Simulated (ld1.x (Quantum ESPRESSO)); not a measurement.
# S: generating and testing a TM potential

Aim: build the potential from the settings below, then test how well it stands in for the atom: other configurations, scattering, ghost states and the plane-wave cutoff that it needs.

The numbers are computed with ld1.x (Quantum ESPRESSO) 7.5 (LDA (PW92), scalar-relativistic, spin-unpolarised reference atom).

## 1. The design

The settings as typed:

```json
{"element": "sulfur (S, Z = 16)", "type": "norm-conserving Troullier–Martins (Kleinman–Bylander form)", "frozen core": "[Ne]", "valence charge": "6", "reference configuration": "3s2 3p3.5 (charge +0.5)", "partial waves": "3s (bound): rc 1.05 bohr; 3d channel at 0.1 Ry: rc 1.35 bohr; 3p (bound): rc 1.50 bohr", "local potential": "the p channel", "core correction": "Bessel-smoothed model core inside 0.80 bohr"}
```

## 2. The generation run

File S.in:

```
 &input
   title='S', zed=16., rel=1, dft='PW', iswitch=3,
   config='[Ne] 3s2 3p3.5 3d-2',
   nld=3, rlderiv=1.65, eminld=-4.0, emaxld=5.0, deld=0.02
 /
 &inputp
   pseudotype=2, tm=.true., lloc=1,
   nlcc=.true., new_core_ps=.true., rcore=0.80,
   file_pseudopw='S.UPF', file_wfcaegen='ae.wfc', file_wfcncgen='nc.wfc', file_beta='beta', file_chi='chi'
 /
3
3S  1  0   2.00   0.00  1.05  1.05  0.0
3D  3  2  -2.00   0.10  1.35  1.35  0.0
3P  2  1   3.50   0.00  1.50  1.50  0.0
 &test
   configts(1)='3s2 3p3.5'
 /
```

On the command line:

```console
$ ld1.x < S.in > S.out
```

The output, S.out (without the banner and most projector matrices):

```text
     Program LD1 v.7.5
     --------------------------- All-electron run ----------------------------

     S
     scalar relativistic calculation

     atomic number is 16.00
     dft =PW   lsd =0 sic =0 latt =0  beta=0.20 tr2=1.0E-14
     Exchange-correlation= PW
                           (   1   4   0   0   0   0   0)
     mesh =1151 r(mesh) =  99.72449 a.u. xmin = -7.00 dx = 0.01250
     1 Ry =  13.60569312 eV, c = 137.03599908

     n l     nl                  e(Ry)          e(Ha)          e(eV)
     1 0     1S 1( 2.00)      -176.6056       -88.3028     -2402.8410
     2 0     2S 1( 2.00)       -15.9010        -7.9505      -216.3436
     2 1     2P 1( 6.00)       -11.9123        -5.9562      -162.0753
     3 0     3S 1( 2.00)        -1.6355        -0.8178       -22.2523
     3 1     3P 1( 3.50)        -0.8667        -0.4333       -11.7920

     final scf error:  3.1E-15 reached in  26 iterations

     Etot =    -795.317942 Ry,    -397.658971 Ha,  -10820.851856 eV

     Ekin =     797.704328 Ry,     398.852164 Ha,   10853.320295 eV
     Encl =   -1892.921843 Ry,    -946.460922 Ha,  -25754.513705 eV
     Eh   =     348.016987 Ry,     174.008493 Ha,    4735.012322 eV
     Exc  =     -48.117414 Ry,     -24.058707 Ha,    -654.670768 eV

     normalization and overlap integrals

     s(1S/1S) =  1.000000  <r> =   0.0972  <r2> =    0.0127  r(max) =   0.0633
     s(2S/2S) =  1.000000  <r> =   0.4810  <r2> =    0.2754  r(max) =   0.3877
     s(2P/2P) =  1.000000  <r> =   0.4433  <r2> =    0.2459  r(max) =   0.3254
     s(3S/3S) =  1.000000  <r> =   1.6655  <r2> =    3.2218  r(max) =   1.4048
     s(3P/3P) =  1.000000  <r> =   1.9747  <r2> =    4.6436  r(max) =   1.5721

     ------------------------ End of All-electron run ------------------------

     --------------------- Generating NC pseudopotential ---------------------

      Generating local pot.: lloc=1, matching radius rcloc =   1.5000

      Computing core charge for nlcc:

       r > 0.80 : true rho core
      Core charge pseudized with two Bessel functions
      Integrated core pseudo-charge :   5.88

      Wfc   3S  rcut= 1.054  Using Troullier-Martins method

      Wfc   3D  rcut= 1.353  Using Troullier-Martins method

     ------------------- End of pseudopotential generation -------------------

     [... the all-electron block is printed once more ...]


     Computing logarithmic derivative in   1.64244
     Computing logarithmic derivative in   1.64244
     Computing the partial wave expansion
     R is outside the sphere for l=    0 j= 0.00
       no projector for channel:   1
     R is outside the sphere for l=    2 j= 0.00

     ---------------------- Testing the pseudopotential ----------------------

     S
     scalar relativistic calculation

     atomic number is 16.00   valence charge is  6.00
     dft =PW   lsd =0 sic =0 latt =0  beta=0.20 tr2=1.0E-14
     mesh =1151 r(mesh) =  99.72449 xmin = -7.00 dx = 0.01250

     n l     nl             e AE (Ry)        e PS (Ry)    De AE-PS (Ry)
     1 0     3S   1( 2.00)       -1.63551       -1.63550       -0.00001
     2 1     3P   1( 3.50)       -0.86669       -0.86670        0.00000

     eps = 3.3E-16  iter =  6

     Etot =    -795.317942 Ry,    -397.658971 Ha,  -10820.851856 eV
     Etotps =   -33.865605 Ry,     -16.932803 Ha,    -460.765029 eV

     Ekin =       7.061979 Ry,       3.530989 Ha,      96.083118 eV
     Encl =     -37.848656 Ry,     -18.924328 Ha,    -514.957193 eV
     Ehrt =      14.667311 Ry,       7.333656 Ha,     199.558939 eV
     Ecxc =     -18.310807 Ry,      -9.155403 Ha,    -249.131219 eV
     (Ecc =     -13.899515 Ry,      -6.949758 Ha,    -189.112538 eV)
     Epseu=       0.564567 Ry,       0.282284 Ha,       7.681326 eV

     ---------------------- End of pseudopotential test ----------------------
```

Run time: 1.5 s. Hardware: 1 thread of Neoverse-N1, shared host. (Generation and the later configuration tests together.)

Partial waves on a coarse radial grid (AE all-electron, PS pseudo):

```tsv
r (bohr)	3p AE	3p PS
0.075	-0.1164	0.0044
0.150	-0.2648	0.0176
0.225	-0.3408	0.0393
0.300	-0.3405	0.0690
0.375	-0.2840	0.1061
0.450	-0.1925	0.1498
0.525	-0.0827	0.1991
0.600	0.0334	0.2529
0.675	0.1478	0.3099
0.750	0.2554	0.3686
0.825	0.3531	0.4276
0.900	0.4396	0.4852
0.975	0.5142	0.5398
1.050	0.5771	0.5900
1.125	0.6287	0.6343
1.200	0.6698	0.6717
1.275	0.7012	0.7017
1.350	0.7239	0.7240
1.425	0.7390	0.7390
1.500	0.7472	0.7472
1.575	0.7496	0.7496
1.650	0.7470	0.7470
1.725	0.7401	0.7401
1.800	0.7296	0.7296
1.875	0.7162	0.7162
1.950	0.7004	0.7004
```

## 3. Testing the new file in other configurations

File S.test.in:

```
 &input
   title='S', zed=16., rel=1, dft='PW', iswitch=2,
   config='[Ne] 3s2 3p3.5 3d-2'
 /
 &test
   file_pseudo='S.UPF', nconf=10,
   configts(1)='3s2 3p3.5',
   configts(2)='3s2 3p4',
   configts(3)='3s2 3p3',
   configts(4)='3s2 3p2',
   configts(5)='3s1 3p5',
   configts(6)='3s0 3p6',
   configts(7)='3s2 3p4.3',
   configts(8)='3s1 3p4',
   configts(9)='3s2 3p3.5', lsdts(9)=1,
   configts(10)='3s2 3p4', lsdts(10)=1
 /
```

On the command line:

```console
$ ld1.x < S.test.in > S.test.out
```

S.test.out, the pseudopotential blocks:

```text
     ---------------------- Testing the pseudopotential ----------------------

     S
     scalar relativistic calculation

     atomic number is 16.00   valence charge is  6.00
     dft =PW   lsd =0 sic =0 latt =0  beta=0.20 tr2=1.0E-14
     mesh =1151 r(mesh) =  99.72449 xmin = -7.00 dx = 0.01250

     n l     nl             e AE (Ry)        e PS (Ry)    De AE-PS (Ry)
     1 0     3S   1( 2.00)       -1.63551       -1.63550       -0.00001
     2 1     3P   1( 3.50)       -0.86669       -0.86670        0.00000

     eps = 1.2E-16  iter =  6

     Etot =    -795.317942 Ry,    -397.658971 Ha,  -10820.851856 eV
     Etotps =   -33.865605 Ry,     -16.932802 Ha,    -460.765028 eV

     Ekin =       7.061979 Ry,       3.530989 Ha,      96.083119 eV
     Encl =     -37.848656 Ry,     -18.924328 Ha,    -514.957192 eV
     Ehrt =      14.667311 Ry,       7.333656 Ha,     199.558938 eV
     Ecxc =     -18.310807 Ry,      -9.155403 Ha,    -249.131219 eV
     (Ecc =     -13.899515 Ry,      -6.949758 Ha,    -189.112538 eV)
     Epseu=       0.564567 Ry,       0.282284 Ha,       7.681326 eV

     ---------------------- End of pseudopotential test ----------------------

     ---------------------- Testing the pseudopotential ----------------------

     S
     [...]
     n l     nl             e AE (Ry)        e PS (Ry)    De AE-PS (Ry)
     1 0     3S   1( 2.00)       -1.27013       -1.27037        0.00024
     2 1     3P   1( 4.00)       -0.52235       -0.52252        0.00017

     eps = 3.6E-16  iter = 11

     Etot =    -795.663844 Ry,    -397.831922 Ha,  -10825.558097 eV
     Etotps =   -34.211586 Ry,     -17.105793 Ha,    -465.472336 eV
     dEtot_ae =      -0.345902 Ry
     dEtot_ps =      -0.345981 Ry,   Delta E=       0.000078 Ry

     [...]
     ---------------------- End of pseudopotential test ----------------------

     ---------------------- Testing the pseudopotential ----------------------

     S
     [...]
     n l     nl             e AE (Ry)        e PS (Ry)    De AE-PS (Ry)
     1 0     3S   1( 2.00)       -2.03080       -2.03029       -0.00051
     2 1     3P   1( 3.00)       -1.24062       -1.24018       -0.00043

     eps = 9.6E-15  iter =  8

     Etot =    -794.792296 Ry,    -397.396148 Ha,  -10813.700069 eV
     Etotps =   -33.340016 Ry,     -16.670008 Ha,    -453.614032 eV
     dEtot_ae =       0.525647 Ry
     dEtot_ps =       0.525589 Ry,   Delta E=       0.000058 Ry

     [...]
     ---------------------- End of pseudopotential test ----------------------

     ---------------------- Testing the pseudopotential ----------------------

     S
     [...]
     n l     nl             e AE (Ry)        e PS (Ry)    De AE-PS (Ry)
     1 0     3S   1( 2.00)       -2.89564       -2.89317       -0.00247
     2 1     3P   1( 2.00)       -2.06333       -2.06086       -0.00246

     eps = 9.5E-16  iter =  9

     Etot =    -793.148161 Ry,    -396.574080 Ha,  -10791.330476 eV
     Etotps =   -31.697071 Ry,     -15.848535 Ha,    -431.260619 eV
     dEtot_ae =       2.169781 Ry
     dEtot_ps =       2.168534 Ry,   Delta E=       0.001247 Ry

     [...]
     ---------------------- End of pseudopotential test ----------------------

     ---------------------- Testing the pseudopotential ----------------------

     S
     [...]
     n l     nl             e AE (Ry)        e PS (Ry)    De AE-PS (Ry)
     1 0     3S   1( 1.00)       -1.31970       -1.32038        0.00068
     2 1     3P   1( 5.00)       -0.56213       -0.56218        0.00005

     eps = 3.8E-16  iter =  7

     Etot =    -794.911104 Ry,    -397.455552 Ha,  -10815.316543 eV
     Etotps =   -33.458491 Ry,     -16.729245 Ha,    -455.225958 eV
     dEtot_ae =       0.406838 Ry
     dEtot_ps =       0.407114 Ry,   Delta E=      -0.000276 Ry

     [...]
     ---------------------- End of pseudopotential test ----------------------

     ---------------------- Testing the pseudopotential ----------------------

     S
     [...]
     n l     nl             e AE (Ry)        e PS (Ry)    De AE-PS (Ry)
     1 0     3S   1( 0.00)       -1.36572       -1.36706        0.00134
     2 1     3P   1( 6.00)       -0.59923       -0.59925        0.00002

     eps = 4.1E-16  iter =  7

     Etot =    -794.149018 Ry,    -397.074509 Ha,  -10804.947838 eV
     Etotps =   -32.695429 Ry,     -16.347714 Ha,    -444.843971 eV
     dEtot_ae =       1.168924 Ry
     dEtot_ps =       1.170176 Ry,   Delta E=      -0.001252 Ry

     [...]
     ---------------------- End of pseudopotential test ----------------------

     ---------------------- Testing the pseudopotential ----------------------

     S
     [...]
     n l     nl             e AE (Ry)        e PS (Ry)    De AE-PS (Ry)
     1 0     3S   1( 2.00)       -1.06792       -1.06822        0.00031
     2 1     3P   1( 4.30)       -0.33230       -0.33248        0.00019

     eps = 3.3E-15  iter = 10

     Etot =    -795.791688 Ry,    -397.895844 Ha,  -10827.297493 eV
     Etotps =   -34.339497 Ry,     -17.169749 Ha,    -467.212659 eV
     dEtot_ae =      -0.473746 Ry
     dEtot_ps =      -0.473892 Ry,   Delta E=       0.000147 Ry

     [...]
     ---------------------- End of pseudopotential test ----------------------

     ---------------------- Testing the pseudopotential ----------------------

     S
     [...]
     n l     nl             e AE (Ry)        e PS (Ry)    De AE-PS (Ry)
     1 0     3S   1( 1.00)       -2.07933       -2.07951        0.00018
     2 1     3P   1( 4.00)       -1.28209       -1.28165       -0.00044

     eps = 7.6E-15  iter =  7

     Etot =    -793.998555 Ry,    -396.999277 Ha,  -10802.900679 eV
     Etotps =   -32.546003 Ry,     -16.273002 Ha,    -442.810936 eV
     dEtot_ae =       1.319387 Ry
     dEtot_ps =       1.319601 Ry,   Delta E=      -0.000214 Ry

     [...]
     ---------------------- End of pseudopotential test ----------------------

     ---------------------- Testing the pseudopotential ----------------------

     S
     [...]
     n l     nl             e AE (Ry)        e PS (Ry)    De AE-PS (Ry)
     1 0     3S   1( 1.00)       -1.69953       -1.69998        0.00045
     2 1     3P   1( 3.00)       -0.92514       -0.92585        0.00071
     1 0     3S   2( 1.00)       -1.52919       -1.52804       -0.00115
     2 1     3P   2( 0.50)       -0.77095       -0.76966       -0.00128

     eps = 1.7E-15  iter = 11

     Etot =    -795.413267 Ry,    -397.706633 Ha,  -10822.148811 eV
     Etotps =   -33.962194 Ry,     -16.981097 Ha,    -462.079185 eV
     dEtot_ae =      -0.095324 Ry
     dEtot_ps =      -0.096589 Ry,   Delta E=       0.001264 Ry

     [...]
     ---------------------- End of pseudopotential test ----------------------

     ---------------------- Testing the pseudopotential ----------------------

     S
     [...]
     n l     nl             e AE (Ry)        e PS (Ry)    De AE-PS (Ry)
     1 0     3S   1( 1.00)       -1.32022       -1.32089        0.00067
     2 1     3P   1( 3.00)       -0.56712       -0.56784        0.00072
     1 0     3S   2( 1.00)       -1.19486       -1.19427       -0.00059
     2 1     3P   2( 1.00)       -0.45619       -0.45549       -0.00070

     eps = 9.5E-15  iter = 13

     Etot =    -795.719002 Ry,    -397.859501 Ha,  -10826.308548 eV
     Etotps =   -34.267467 Ry,     -17.133734 Ha,    -466.232646 eV
     dEtot_ae =      -0.401060 Ry
     dEtot_ps =      -0.401863 Ry,   Delta E=       0.000803 Ry

     [...]
     ---------------------- End of pseudopotential test ----------------------
```

The tests as a table, with energies relative to 3s2 3p3.5. Spin-polarised rows fill open shells by Hund's rule and count from the unpolarised reference.

```csv
valence configuration,charge,ΔE all-electron (eV),error AE − PS (meV)
3s2 3p4,0,-4.706,+1.1
3s2 3p3,+1,7.152,+0.8
3s2 3p2,+2,29.521,+17
3s1 3p5,0,5.535,-3.8
3s0 3p6,0,15.904,-17
3s2 3p4.3,-0.3,-6.446,+2.0
3s1 3p4,+1,17.951,-2.9
3s2 3p3.5 (spin-polarised),+0.5,-1.297,+17
3s2 3p4 (spin-polarised),0,-5.457,+11
```

## 4. Logarithmic derivatives

Taken from the files of the generation run. The phase is arctan(r·u′/u) with u = r·R, unwrapped, with energies in Ry. A pole is an energy at which the radial function vanishes at the test radius. The pseudo phase is shifted by a multiple of π to meet the all-electron one at the reference energy. Levels narrower than the energy grid can be missing from the poles. The last column is the largest difference on the grid between −1 and +1 Ry.

| channel | radius (bohr) | reference (Ry) | poles AE | poles PS | window around the reference with phases within 0.05 rad (Ry) | largest difference near zero (rad) |
| --- | --- | --- | --- | --- | --- | --- |
| s | 1.64 | -1.64 | 2.38 | 2.12 | below 4.2 | 0.008 |
| p | 1.64 | -0.87 | 3.51 | 3.33 | the whole range | 0.005 |
| d | 1.64 | 0.10 | 4.20 | 4.39 | the whole range | 0.003 |

Phases (rad) along the scan:

```tsv
E (Ry)	s AE	s PS	p AE	p PS
-4.00	1.014	1.010	1.156	1.153
-3.52	0.902	0.898	1.107	1.104
-3.04	0.725	0.720	1.040	1.038
-2.56	0.426	0.422	0.945	0.942
-2.08	-0.045	-0.046	0.798	0.795
-1.60	-0.565	-0.565	0.556	0.555
-1.12	-0.934	-0.935	0.159	0.159
-0.64	-1.153	-1.156	-0.362	-0.362
-0.16	-1.289	-1.293	-0.798	-0.800
0.32	-1.379	-1.385	-1.070	-1.074
0.80	-1.443	-1.451	-1.235	-1.240
1.28	-1.491	-1.502	-1.342	-1.348
1.76	-1.530	-1.544	-1.416	-1.423
2.24	-1.562	-1.579	-1.472	-1.480
2.72	-1.590	-1.612	-1.515	-1.525
3.20	-1.615	-1.643	-1.551	-1.562
3.68	-1.639	-1.675	-1.581	-1.595
4.16	-1.661	-1.710	-1.609	-1.624
4.64	-1.683	-1.750	-1.634	-1.653
```

## 5. Plane-wave convergence, by spherical Bessel functions

A separate test, outside the generator: the pseudo-atom's Hamiltonian at the reference potential is diagonalised in spherical Bessel functions j_l(qr) that vanish at 20 bohr, with q² up to the cutoff.

All-electron valence levels (Ry): 3s -1.6355, 3p -0.8667. The lowest levels of each channel (Ry) by cutoff; the last column sums, over occupied levels, occupation times the distance from the level at 400 Ry. A positive value at high cutoff is not a bound level.

```tsv
cutoff (Ry)	s #1	d #1	p #1	f #1	Σ f·Δε (mRy)
8	-1.4186	-0.0392	-0.8429	0.0400	517.1
21	-1.5166	-0.0465	-0.8654	0.0400	242.5
45	-1.5907	-0.0521	-0.8667	0.0400	89.7
80	-1.6304	-0.0533	-0.8667	0.0400	10.1
90	-1.6306	-0.0534	-0.8667	0.0400	9.7
140	-1.6347	-0.0534	-0.8667	0.0400	1.6
200	-1.6351	-0.0534	-0.8667	0.0400	0.7
260	-1.6353	-0.0534	-0.8667	0.0400	0.3
400	-1.6355	-0.0534	-0.8667	0.0400	0.0
```

The sum stays within 10 mRy from 90 Ry and within 1 mRy from 200 Ry. The sum leaves out empty levels, which can need more. Ghost test: no level below the all-electron spectrum of its channel (s, d, p, f tested).

## 6. Outcome

```
                                                quantity                 value
               cutoffs for 10 and 1 mRy, occupied levels      90 Ry and 200 Ry
                                            bound ghosts            none found
         largest test error (AE − PS), unpolarised tests  -17 meV, for 3s0 3p6
largest phase difference near zero energy, channels read             0.008 rad
```

**Reading.** The worst unpolarised test, 3s0 3p6, is off by 17 meV on 15.9 eV; by total energies transferability rates as good. By its cutoff, 90 Ry for the looser tolerance, it is hard. The slowest occupied level is 3s: taken alone it needs 140 Ry to come within 1 mRy, against 25 Ry for 3p. The Bessel-basis test finds no level below the valence levels. Near zero energy the phases of the channels with partial waves agree within 0.008 rad.
